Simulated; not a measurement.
# CS2: one candidate structure, part 2 of 3

Aim: relax CS2 from this start, 2H molybdenite type (P6_3/mmc, No. 194), and see where it ends.

DFT PBE, scalar-relativistic, plane waves, PAW.

## (4) Full relaxation

input.yaml reads:

```yaml
crystal:
  lattice:
    - [2.8175570738, 0.0, 0.0]
    - [-1.4087785369, 2.4400760025, 0.0]
    - [0.0, 0.0, 12.3149653143]
  atoms:
    - { symbol: C, position: [0.3333333333, 0.6666666667, 0.25] }
    - { symbol: C, position: [0.6666666667, 0.3333333333, 0.75] }
    - { symbol: S, position: [0.3333333333, 0.6666666667, 0.6363920992] }
    - { symbol: S, position: [0.6666666667, 0.3333333333, 0.1363920992] }
    - { symbol: S, position: [0.3333333333, 0.6666666667, 0.8636079008] }
    - { symbol: S, position: [0.6666666667, 0.3333333333, 0.3636079008] }
basis:
  ecutwfc: 420
kpoints:
  mp_grid: { grid: [18, 18, 4] }
hamiltonian:
  xc: pbe
scf:
  occupations: { method: gaussian, width: 0.1 }
output:
  forces: true
  stress: true
  eigenvalues: true
relax:
  adjacent_minimum: "off"
  f_tol: 0.01
  max_steps: 80
  cell: { stress_tol: 0.05 }
```

Started as:

```sh
$ dft run input.yaml --threads 1 --pin off --max-ram 2560MiB --backend cpu --events-out ev --progress --plain --runs-dir out
```

The program printed:

```text
Warning: RAYON_NUM_THREADS=1 ignored (pool sized by the plan → 1); use --threads N
Engine: dft, x86_64-unknown-linux-gnu
Pseudopotentials: kind: paw
Pseudopotential: C, paw, valence charge 4, recommended cutoff 420 eV (normal), C.paw
Pseudopotential: S, paw, valence charge 6, recommended cutoff 420 eV (normal), S.paw
Functional definition: PBE
  parameter kappa = 0.804
  parameter beta = 0.06672455060314922
  exchange = pbe_x(kappa = kappa, mu = beta*pi^2/3)
  correlation = pbe_c(beta = beta)
Crystal: 6 atoms, lattice volume = 84.666 Å³
Basis set: ecut = 420 eV, 1637 PW (Γ), exchange–correlation on 40×40×180 points (8 copies of the dense FFT grid, shifted against one another)
Bands: 22, of which v1, the nominal top of the filled ones, is band 16 counted from 1 (15 counted from 0)
Symmetry: 24 space group operations
Space group: P63/mmc (ITA 194), of the structure as read, at distance tolerance 4.4e-5 Å
k-points: 111 of 1296
Non-local potential: C, projectors of the file, l = 0: 2, l = 1: 2, l = 2: 1
Non-local potential: S, projectors of the file, l = 0: 2, l = 1: 2, l = 2: 2
PAW form: soft (Blöchl's): semilocal exchange-correlation on the pseudo side does not see the compensation charge
PAW one-centre angular grid: C, 110 points (default); XC on 64 Gauss nodes
PAW one-centre angular grid: S, 110 points (default); XC on 64 Gauss nodes
Initial density: superposition of atomic densities (neutral atoms: chi_scale 0, normalization atom), corrected by the library's trained network
Initial wavefunctions: pseudopotential atomic-orbital guess
Functional: x = pbe(κ = 0.804, μ = 0.2195149727645171), c = pbe(β = 0.06672455060314922)
SCF iter   1: F=—  HF=-4099.552223 eV  |F-HF|=—  |Δ(HF+E_count)|=         —  Δρ=1.19e-2  dr2=2.09e-1  ethr=1.77e-3  ⟨swp⟩=7.0  Hψ=13133  notcnv=0
preconditioner: auto → none  [metal: Δε(μ)=0.011 eV  Ē_g=9.554 eV  σ=0.100 eV  W_gap=0.06  n_scr=8 (ndim 8)  ℏωp=22.8 eV  f_vac=0.002  D(μ)=3.91/eV (n_scr^D=40)  sad-step TF]
SCF iter   2: F=—  HF=-4099.532845 eV  |F-HF|=—  |Δ(HF+E_count)|=   1.94e-2  Δρ=8.10e-3  dr2=1.13e-1  ethr=6.52e-4  ⟨swp⟩=1.0  Hψ=3330  notcnv=0  defer=3
SCF iter   3: F=—  HF=-4099.514193 eV  |F-HF|=—  |Δ(HF+E_count)|=   1.87e-2  Δρ=1.18e-3  dr2=3.09e-3  ethr=3.53e-4  ⟨swp⟩=2.0  Hψ=3710  notcnv=0  defer=3
SCF iter   4: F=—  HF=-4099.513978 eV  |F-HF|=—  |Δ(HF+E_count)|=   2.15e-4  Δρ=5.17e-4  dr2=4.99e-4  ethr=9.65e-6  ⟨swp⟩=2.1  Hψ=3581  notcnv=0  defer=3
SCF iter   5: F=—  HF=-4099.513897 eV  |F-HF|=—  |Δ(HF+E_count)|=   8.14e-5  Δρ=1.72e-4  dr2=1.34e-5  ethr=1.56e-6  ⟨swp⟩=2.0  Hψ=3350  notcnv=0  defer=3
SCF iter   6: F=—  HF=-4099.513921 eV  |F-HF|=—  |Δ(HF+E_count)|=   2.44e-5  Δρ=3.62e-5  dr2=1.38e-6  ethr=4.19e-8  ⟨swp⟩=2.6  Hψ=4157  notcnv=0  defer=114
SCF iter   7: F=-4099.513921 eV  HF=-4099.513921 eV  |F-HF|=3.91e-9  |Δ(HF+E_count)|=   1.54e-7  Δρ=4.65e-6  dr2=1.92e-8  ethr=3.13e-10  ⟨swp⟩=5.8  Hψ=12002  notcnv=0
SCF 1 converged in 7 iterations: F = -4099.513921 eV  dr2 = 1.92e-8
relax step   1: F+E_penalty+E_count = -4099.51392131 eV  Δ(F+E_penalty+E_count) = +0.000e0 eV  max|allowed force component| = 5.028e-2 eV/Å  Δτ_max = 0.0000 Å  P = -0.382 GPa  Ω = 84.666 Å³  (7 SCF iters, dr2 threshold 1.00e-7 eV, accepted)
Crystal: 6 atoms, lattice volume = 86.907 Å³
Basis set: ecut = 420 eV, 1723 PW (Γ), exchange–correlation on 40×40×180 points (8 copies of the dense FFT grid, shifted against one another)
Initial density: handed on by an earlier stage of this run
Initial wavefunctions: those handed on with the density
iter 1 solved again at ethr=2.52e-5 eV; its pass at ethr=3.10e-3 eV (dr2=8.08e-3 eV) is discarded
SCF iter   1: F=—  HF=-4099.548281 eV  |F-HF|=—  |Δ(HF+E_count)|=         —  Δρ=3.78e-3  dr2=7.07e-3  ethr=2.52e-5  ⟨swp⟩=2.2  Hψ=17317  notcnv=0
preconditioner: auto → none  [metal: Δε(μ)=0.041 eV  Ē_g=9.599 eV  σ=0.100 eV  W_gap=0.22  n_scr=8 (ndim 8)  ℏωp=22.5 eV  f_vac=0.007  D(μ)=2.48/eV (n_scr^D=8)]
SCF iter   2: F=—  HF=-4099.546714 eV  |F-HF|=—  |Δ(HF+E_count)|=   1.57e-3  Δρ=1.58e-3  dr2=1.19e-3  ethr=2.21e-5  ⟨swp⟩=2.4  Hψ=4084  notcnv=0
SCF iter   3: F=—  HF=-4099.546632 eV  |F-HF|=—  |Δ(HF+E_count)|=   8.26e-5  Δρ=4.00e-4  dr2=3.79e-4  ethr=3.70e-6  ⟨swp⟩=2.2  Hψ=3687  notcnv=0
SCF iter   4: F=—  HF=-4099.546444 eV  |F-HF|=—  |Δ(HF+E_count)|=   1.88e-4  Δρ=1.26e-4  dr2=7.66e-6  ethr=1.18e-6  ⟨swp⟩=2.1  Hψ=3467  notcnv=0
iter 5 did not close the SCF: its close was put off for the readings that it lacked (scf_convergence_deferred on its scf_iter line)
SCF iter   5: F=-4099.546445 eV  HF=-4099.546445 eV  |F-HF|=2.28e-8  |Δ(HF+E_count)|=   1.21e-6  Δρ=1.93e-5  dr2=1.84e-7  ethr=2.39e-8  ⟨swp⟩=2.5  Hψ=4063  notcnv=0
SCF iter   6: F=-4099.546445 eV  HF=-4099.546445 eV  |F-HF|=1.23e-9  |Δ(HF+E_count)|=   7.22e-8  Δρ=1.76e-6  dr2=1.22e-9  ethr=5.73e-10  ⟨swp⟩=3.0  Hψ=10115  notcnv=0
SCF 2 converged in 6 iterations: F = -4099.546445 eV  dr2 = 1.22e-9
relax step   2: F+E_penalty+E_count = -4099.54644491 eV  Δ(F+E_penalty+E_count) = -3.252e-2 eV  max|allowed force component| = 9.430e-2 eV/Å  Δτ_max = 0.0472 Å  P = -0.091 GPa  Ω = 86.907 Å³  energy of the carried Pulay correction = -1.386e-3 eV  (6 SCF iters, dr2 threshold 6.00e-7 eV, accepted)
Crystal: 6 atoms, lattice volume = 89.512 Å³
Basis set: ecut = 420 eV, 1761 PW (Γ), exchange–correlation on 40×40×180 points (8 copies of the dense FFT grid, shifted against one another)
iter 1 solved again at ethr=5.55e-5 eV; its pass at ethr=3.10e-3 eV (dr2=1.78e-2 eV) is discarded
SCF iter   1: F=—  HF=-4099.552635 eV  |F-HF|=—  |Δ(HF+E_count)|=         —  Δρ=3.76e-3  dr2=1.52e-2  ethr=5.55e-5  ⟨swp⟩=2.1  Hψ=16092  notcnv=0
preconditioner: auto → LDOS  [metal: Δε(μ)=0.010 eV  Ē_g=9.664 eV  σ=0.100 eV  W_gap=0.05  n_scr=8 (ndim 8)  ℏωp=22.2 eV  f_vac=0.039  D(μ)=2.53/eV (n_scr^D=8)  β→1.0]
SCF iter   2: F=—  HF=-4099.552755 eV  |F-HF|=—  |Δ(HF+E_count)|=   1.20e-4  Δρ=2.39e-3  dr2=1.74e-2  ethr=4.73e-5  ⟨swp⟩=2.5  Hψ=4449  notcnv=0
SCF iter   3: F=—  HF=-4099.549189 eV  |F-HF|=—  |Δ(HF+E_count)|=   3.57e-3  Δρ=3.18e-4  dr2=1.04e-4  ethr=4.73e-5  ⟨swp⟩=2.1  Hψ=3451  notcnv=0
SCF iter   4: F=—  HF=-4099.549326 eV  |F-HF|=—  |Δ(HF+E_count)|=   1.37e-4  Δρ=5.45e-5  dr2=2.44e-6  ethr=3.25e-7  ⟨swp⟩=2.1  Hψ=4132  notcnv=0
SCF iter   5: F=-4099.549326 eV  HF=-4099.549326 eV  |F-HF|=4.39e-8  |Δ(HF+E_count)|=   1.66e-7  Δρ=1.26e-5  dr2=9.41e-8  ethr=1.74e-9  ⟨swp⟩=7.1  Hψ=12615  notcnv=0
SCF 3 converged in 5 iterations: F = -4099.549326 eV  dr2 = 9.41e-8
relax step   3: F+E_penalty+E_count = -4099.54932649 eV  Δ(F+E_penalty+E_count) = -2.882e-3 eV  max|allowed force component| = 1.698e-1 eV/Å  Δτ_max = 0.0536 Å  P = +0.620 GPa  Ω = 89.512 Å³  energy of the carried Pulay correction = -2.951e-3 eV  (5 SCF iters, dr2 threshold 5.56e-7 eV, accepted)
[... from here on, the SCF cycles and remarks between the steps are left out ...]
relax step   4: F+E_penalty+E_count = -4099.55213164 eV  Δ(F+E_penalty+E_count) = -2.805e-3 eV  max|allowed force component| = 5.468e-3 eV/Å  Δτ_max = 0.0083 Å  P = +0.146 GPa  Ω = 89.463 Å³  energy of the carried Pulay correction = -2.922e-3 eV  (5 SCF iters, dr2 threshold 6.00e-7 eV, accepted)
relax step   5: F+E_penalty+E_count = -4099.55203757 eV  Δ(F+E_penalty+E_count) = +9.406e-5 eV  max|allowed force component| = 2.719e-5 eV/Å  Δτ_max = 0.0038 Å  P = -0.026 GPa  Ω = 89.885 Å³  energy of the carried Pulay correction = -3.172e-3 eV  (5 SCF iters, dr2 threshold 5.38e-8 eV, accepted)
relax step   6: F+E_penalty+E_count = -4099.55197753 eV  Δ(F+E_penalty+E_count) = +6.004e-5 eV  max|allowed force component| = 5.269e-4 eV/Å  Δτ_max = 0.0028 Å  P = -0.005 GPa  Ω = 90.042 Å³  energy of the carried Pulay correction = -3.264e-3 eV  (5 SCF iters, dr2 threshold 8.32e-9 eV, accepted)
relax step   7: F+E_penalty+E_count = -4099.55898205 eV  Δ(F+E_penalty+E_count) = -7.005e-3 eV  max|allowed force component| = 2.097e-3 eV/Å  Δτ_max = 0.0000 Å  P = +0.090 GPa  Ω = 90.042 Å³  stress off target by 2.15e-1 GPa  SCF on the basis re-selected at this cell (its energy is not comparable with the rows above)  (6 SCF iters)
relax step   8: F+E_penalty+E_count = -4099.55957280 eV  Δ(F+E_penalty+E_count) = -5.907e-4 eV  max|allowed force component| = 5.927e-3 eV/Å  Δτ_max = 0.0201 Å  P = +0.065 GPa  Ω = 91.444 Å³  energy of the carried Pulay correction = -8.389e-4 eV  (5 SCF iters, dr2 threshold 1.16e-7 eV, accepted)
relax step   9: F+E_penalty+E_count = -4099.55928632 eV  Δ(F+E_penalty+E_count) = +2.865e-4 eV  max|allowed force component| = 6.743e-3 eV/Å  Δτ_max = 0.0136 Å  P = +0.029 GPa  Ω = 92.441 Å³  energy of the carried Pulay correction = -1.492e-3 eV  (5 SCF iters, dr2 threshold 6.05e-8 eV, accepted)
relax step  10: F+E_penalty+E_count = -4099.55918269 eV  Δ(F+E_penalty+E_count) = +1.036e-4 eV  max|allowed force component| = 2.517e-4 eV/Å  Δτ_max = 0.0022 Å  P = +0.003 GPa  Ω = 92.629 Å³  energy of the carried Pulay correction = -1.621e-3 eV  (5 SCF iters, dr2 threshold 1.98e-8 eV, accepted)
relax step  11: F+E_penalty+E_count = -4099.55904125 eV  Δ(F+E_penalty+E_count) = +1.414e-4 eV  max|allowed force component| = 2.545e-3 eV/Å  Δτ_max = 0.0029 Å  P = +0.003 GPa  Ω = 92.840 Å³  energy of the carried Pulay correction = -1.767e-3 eV  (6 SCF iters, accepted)
relax step  12: F+E_penalty+E_count = -4099.56108038 eV  Δ(F+E_penalty+E_count) = -2.039e-3 eV  max|allowed force component| = 2.364e-3 eV/Å  Δτ_max = 0.0000 Å  P = +0.008 GPa  Ω = 92.840 Å³  stress off target by 5.45e-2 GPa  SCF on the basis re-selected at this cell (its energy is not comparable with the rows above)  (5 SCF iters)
relax step  13: F+E_penalty+E_count = -4099.56086795 eV  Δ(F+E_penalty+E_count) = +2.124e-4 eV  max|allowed force component| = 9.229e-4 eV/Å  Δτ_max = 0.0066 Å  P = +0.004 GPa  Ω = 93.329 Å³  energy of the carried Pulay correction = -2.721e-4 eV  (5 SCF iters, dr2 threshold 7.42e-9 eV, accepted)
relax step  14: F+E_penalty+E_count = -4099.56079364 eV  Δ(F+E_penalty+E_count) = +7.431e-5 eV  max|allowed force component| = 8.198e-4 eV/Å  Δτ_max = 0.0018 Å  P = +0.000 GPa  Ω = 93.463 Å³  energy of the carried Pulay correction = -3.491e-4 eV  (6 SCF iters, accepted)
iter 1 solved again at ethr=3.69e-7 eV; its pass at ethr=3.10e-3 eV (dr2=1.18e-4 eV) is discarded
SCF iter   1: F=—  HF=-4099.561054 eV  |F-HF|=—  |Δ(HF+E_count)|=         —  Δρ=1.73e-5  dr2=4.83e-8  ethr=3.69e-7  ⟨swp⟩=3.3  Hψ=20924  notcnv=0
eigensolver tolerance schedule: the retry pair's looser diagonalisation over-reported the residual by 2443.58 of it (diagonalisation noise at 0.41 of the residual, at the tolerance the schedule requests for it); recorded, not acted on — ethr = c·dr2/N_el stays at c = 1.0e-1
SCF iter   2: F=—  HF=-4099.561151 eV  |F-HF|=—  |Δ(HF+E_count)|=   9.64e-5  Δρ=3.49e-6  dr2=1.63e-8  ethr=1.51e-10  ⟨swp⟩=3.1  Hψ=5810  notcnv=0
SCF iter   3: F=—  HF=-4099.561151 eV  |F-HF|=—  |Δ(HF+E_count)|=   2.05e-9  Δρ=9.58e-7  dr2=2.20e-9  ethr=5.09e-11  ⟨swp⟩=2.2  Hψ=3477  notcnv=0
SCF iter   4: F=-4099.561151 eV  HF=-4099.561151 eV  |F-HF|=9.09e-12  |Δ(HF+E_count)|=  1.50e-10  Δρ=2.00e-7  dr2=2.71e-11  ethr=1.00e-12  ⟨swp⟩=4.8  Hψ=12236  notcnv=0
SCF 15 converged in 4 iterations: F = -4099.561151 eV  dr2 = 2.71e-11
relax step  15: F+E_penalty+E_count = -4099.56115086 eV  Δ(F+E_penalty+E_count) = -3.572e-4 eV  max|allowed force component| = 7.887e-4 eV/Å  Δτ_max = 0.0000 Å  P = +0.000 GPa  Ω = 93.463 Å³  stress off target by 1.28e-2 GPa  SCF on the basis re-selected at this cell (its energy is not comparable with the rows above)  (4 SCF iters)
basis re-selected at this cell: Δ(F+E_penalty+E_count) = -3.572e-4 eV, ΔP = +0.000 GPa vs the last step (what re-selecting the basis moved, of the pressure what is left beyond the Pulay correction that the steps carried, after the strain that the cell walked since its last selection, with what the two solves' SCF thresholds leave and, on support functions, any second-order correction that the steps lacked; it is no measure of the basis error at this ecutwfc). This SCF's stress stands 1.28e-2 GPa from its target on what of the cell is left free (relax.cell.stress_tol is 5.00e-2 GPa) and its largest allowed force component is 7.89e-4 eV/Å (relax.f_tol is 1.00e-2 eV/Å): within both
SCF converged after 4 iterations
Free energy (F): -4099.561151 eV
Harris-Foulkes:  -4099.561151 eV  (|F-HF|=9.09e-12)
Internal energy: -4099.549592 eV  (E = F + TS)
E sigma→0 (E₀):  -4099.555372 eV
Entropy (-TS):   -0.011558 eV (-1.926 meV/atom)
Fermi energy:    6.828347 eV
--- Per-component energies (eV) ---
  E_band       = -4.017798
  E_kinetic    = 586.444368
  E_local      = -1204.113326  (includes V_loc(G=0)·N_el)
  E_nonlocal   = 171.407444
  E_hartree    = 467.039514
  E_xc         = -479.539050
  E_vxc        = -462.654317  (∫ρ·V_xc dr)
  E_paw        = -2596.011564  (= ΣΔE_a)
  E_vpaw       = -29.180960  (= ΣTr[D̂ρ^β])
  E_aug_tail   = 0.000013  (compensation charges beyond the density's cutoff)
  E_ewald      = -1044.776992
  E_smearing   = -0.011558  (= −TS)
  E_closure    = 0.000000  (closes the sum)
  Σ components = -4099.561151   (vs F -4099.561151, Δ=0.00e0)
--- Forces (eV/Å), atoms counted from 1 ---
  atom   1  C      0.00000000    -0.00000000    -0.00000000
  atom   2  C      0.00000000     0.00000000     0.00000000
  atom   3  S      0.00000000    -0.00000000    -0.00078868
  atom   4  S      0.00000000     0.00000000    -0.00078868
  atom   5  S      0.00000000    -0.00000000     0.00078868
  atom   6  S      0.00000000     0.00000000     0.00078868
  max |Σ_I F_I| component: 3.12e-16 eV/Å
--- Stress (GPa, compression-positive) ---
       -0.005700       0.000000       0.000000
       -0.000000      -0.005700       0.000000
        0.000000       0.000000       0.012763
  P = ⅓ Tr σ = 0.0005 GPa (0.005 kbar)
--- Band table (eV; the first three rows and the last of 111) ---
  k-point 0: bands = ["-11.4445", "-11.4335", "-8.8146", "-8.7732", "-2.5871", "-2.3670", "2.1799", "2.7801", "6.3973", "6.3973", "6.3990", "6.3990", "8.1655", "9.2590", "9.2590", "9.2660", "9.2660", "9.2816", "10.4289", "10.4289", "10.4315", "10.4315"]
  k-point 1: bands = ["-11.4429", "-11.4351", "-8.8086", "-8.7793", "-2.5565", "-2.4011", "2.2635", "2.6867", "6.3975", "6.3975", "6.3987", "6.3987", "8.3171", "9.0974", "9.2600", "9.2600", "9.2650", "9.2650", "10.4293", "10.4293", "10.4311", "10.4311"]
  k-point 2: bands = ["-11.4390", "-11.4390", "-8.7940", "-8.7940", "-2.4806", "-2.4806", "2.4703", "2.4703", "6.3983", "6.3983", "6.3983", "6.3983", "8.6926", "8.6926", "9.2625", "9.2625", "9.2625", "9.2625", "10.4304", "10.4304", "10.4304", "10.4304"]
  k-point 110: bands = ["-6.2226", "-6.2226", "-4.3860", "-4.3860", "-4.2599", "-4.2599", "-0.6487", "-0.6487", "-0.0845", "-0.0845", "2.2152", "2.2152", "2.2611", "2.2611", "6.1226", "6.1226", "6.8592", "6.8592", "7.5823", "7.5823", "10.3631", "10.3631"]
--- Relaxed structure (12 steps of the walk, 12 accepted, 3 SCFs on fresh bases) ---
  F+E_penalty+E_count = -4099.56115086 eV   max|allowed force component| = 7.887e-4 eV/Å   (the final SCF, on the basis selected at the relaxed cell)
  cell:  # Å, volume = 93.4631 Å³
    - [2.793341543306648, 0.0, 0.0]
    - [-1.396670771653324, 2.419104737949987, 0.0]
    - [0.0, 0.0, 13.831251750219403]
  atoms:
    - { symbol: C, position: [0.33333333333333326, 0.6666666666666665, 0.25] }
    - { symbol: C, position: [0.6666666666666665, 0.33333333333333326, 0.75] }
    - { symbol: S, position: [0.33333333333333326, 0.6666666666666665, 0.6482612129956525] }
    - { symbol: S, position: [0.6666666666666665, 0.33333333333333326, 0.1482612129956524] }
    - { symbol: S, position: [0.33333333333333326, 0.6666666666666665, 0.8517387870043479] }
    - { symbol: S, position: [0.6666666666666665, 0.33333333333333326, 0.3517387870043474] }
```

It took 7 min on 1 thread of Intel Xeon at 2.50GHz (Skylake/Cascade Lake), shared host; peak memory 0.5 GiB.

Step by step:

```
step  E - E(step 1) (eV/cell)  largest force component (eV/Å)  pressure (GPa)  volume (Å³)
   1                   0.0000                          0.0503           -0.38        84.67
   2                  -0.0325                          0.0943           -0.09        86.91
   3                  -0.0354                          0.1698            0.62        89.51
   4                  -0.0382                          0.0055            0.15        89.46
   5                  -0.0381                          0.0000           -0.03        89.89
   6                  -0.0381                          0.0005            0.00        90.04
   7                  -0.0451                          0.0021            0.09        90.04
   8                  -0.0457                          0.0059            0.06        91.44
   9                  -0.0454                          0.0067            0.03        92.44
  10                  -0.0453                          0.0003            0.00        92.63
  11                  -0.0451                          0.0025            0.00        92.84
  12                  -0.0472                          0.0024            0.01        92.84
  13                  -0.0469                          0.0009            0.00        93.33
  14                  -0.0469                          0.0008            0.00        93.46
  15                  -0.0472                          0.0008            0.00        93.46
```

Step 1 is the start. Steps 7, 12, 15 each repeat the geometry before them on a plane-wave basis chosen anew, so the energy can jump there without any move.

|  | before | after | change |
| --- | --- | --- | --- |
| a (Å) | 2.818 | 2.793 | -0.9 % |
| b (Å) | 2.818 | 2.793 | -0.9 % |
| c (Å) | 12.315 | 13.831 | +12.3 % |
| volume (Å³/atom) | 14.11 | 15.58 | +10.4 % |
| shortest distance (Å) | 2.146 | 2.140 | -0.2 % |
| space group (0.01 Å) | P6_3/mmc | P6_3/mmc | same |

The end holds layers, chains or molecules that no bond joins, and this functional has no dispersion term, so the space between them comes out too large.

Forces and stress were held to the start's 24 operations: a distortion of lower symmetry was not tested.

## (5) The same system, input altered

input.yaml reads:

```yaml
crystal:
  lattice:
    - [2.7933415433, 0.0, 0.0]
    - [-1.3966707717, 2.4191047379, 0.0]
    - [0.0, 0.0, 13.8312517502]
  atoms:
    - { symbol: C, position: [0.3333333333, 0.6666666667, 0.25] }
    - { symbol: C, position: [0.6666666667, 0.3333333333, 0.75] }
    - { symbol: S, position: [0.3333333333, 0.6666666667, 0.648261213] }
    - { symbol: S, position: [0.6666666667, 0.3333333333, 0.148261213] }
    - { symbol: S, position: [0.3333333333, 0.6666666667, 0.851738787] }
    - { symbol: S, position: [0.6666666667, 0.3333333333, 0.351738787] }
basis:
  ecutwfc: 420
kpoints:
  mp_grid: { grid: [18, 18, 4] }
hamiltonian:
  xc: pbe
scf:
  occupations: { method: gaussian, width: 0.1 }
  max_iter: 75
output:
  forces: true
  eigenvalues: true
  stress: true
magnetization:
  spin_polarized: true
  initial_magnetization: 7
```

Started as:

```sh
$ dft run input.yaml --threads 1 --pin off --max-ram 2560MiB --backend cpu --events-out ev --progress --plain --runs-dir out
```

The program printed, shortened:

```text
Warning: RAYON_NUM_THREADS=1 ignored (pool sized by the plan → 1); use --threads N
[...]
[... 4 set-up lines as earlier in the session ...]
[...]
Crystal: 6 atoms, lattice volume = 93.463 Å³
Basis set: ecut = 420 eV, 1847 PW (Γ), exchange–correlation on 40×40×192 points (8 copies of the dense FFT grid, shifted against one another)
[...]
WARN: the starting moments were not kept: the SCF closed with an absolute magnetisation of 6.2e-6 μB, where they sum to 7 μB in size (6 sites). That is at most 0.1 of that sum. Measured as dr2_m measures the in/out step, that magnetisation stands 4.7e-12 eV from none, at or under the [...]
--- Forces (eV/Å), atoms counted from 1 ---
  atom   1  C      0.00000000    -0.00000000     0.00000000
  atom   2  C      0.00000000     0.00000000     0.00000000
  atom   3  S     -0.00000000    -0.00000000    -0.00078284
  atom   4  S      0.00000000     0.00000000    -0.00078284
  atom   5  S     -0.00000000    -0.00000000     0.00078284
  atom   6  S      0.00000000     0.00000000     0.00078284
[...]
--- Stress (GPa, compression-positive) ---
       -0.005605       0.000000       0.000000
        0.000000      -0.005605       0.000000
        0.000000       0.000000       0.012687
  P = ⅓ Tr σ = 0.0005 GPa (0.005 kbar)
--- Band table (eV; the first three rows and the last of 222) ---
[... band rows left out ...]
[...]
```

Wall time 97 s (1 thread of Intel Xeon at 2.50GHz (Skylake/Cascade Lake), shared host); peak memory 0.62 GiB.

## (6) Checking the result

The run converged and reported no error, with warnings (seeded moment not kept). Its log warns: «the starting moments were not kept: the SCF closed with an absolute magnetisation of 6.2e-6 μB, where they sum to 7 μB in size (6 sites) ...»

In the input, magnetization.spin_polarized is true; magnetization.initial_magnetization is 7. The risk: unrealistic starting moment. The run ends with a total moment of 0.00 μB. Here it did no harm, as the sound run's energy shows (within 1 meV an atom).

The way back: delete magnetization.spin_polarized and magnetization.initial_magnetization (the default then holds).

```
    run     ending  energy change  pressure (GPa)  gap (eV)  force (eV/Å)  cycles   time
 step 4  converged              0             0.0      0.00          0.00       -  7 min
altered  converged   0.0 meV/atom             0.0      0.00          0.00      15   97 s
```

With the changed spin polarisation the energy stays within 0.5 meV/atom: no moment survives, so both runs end on the same non-magnetic state.

(Continued in part 3 of 3.)
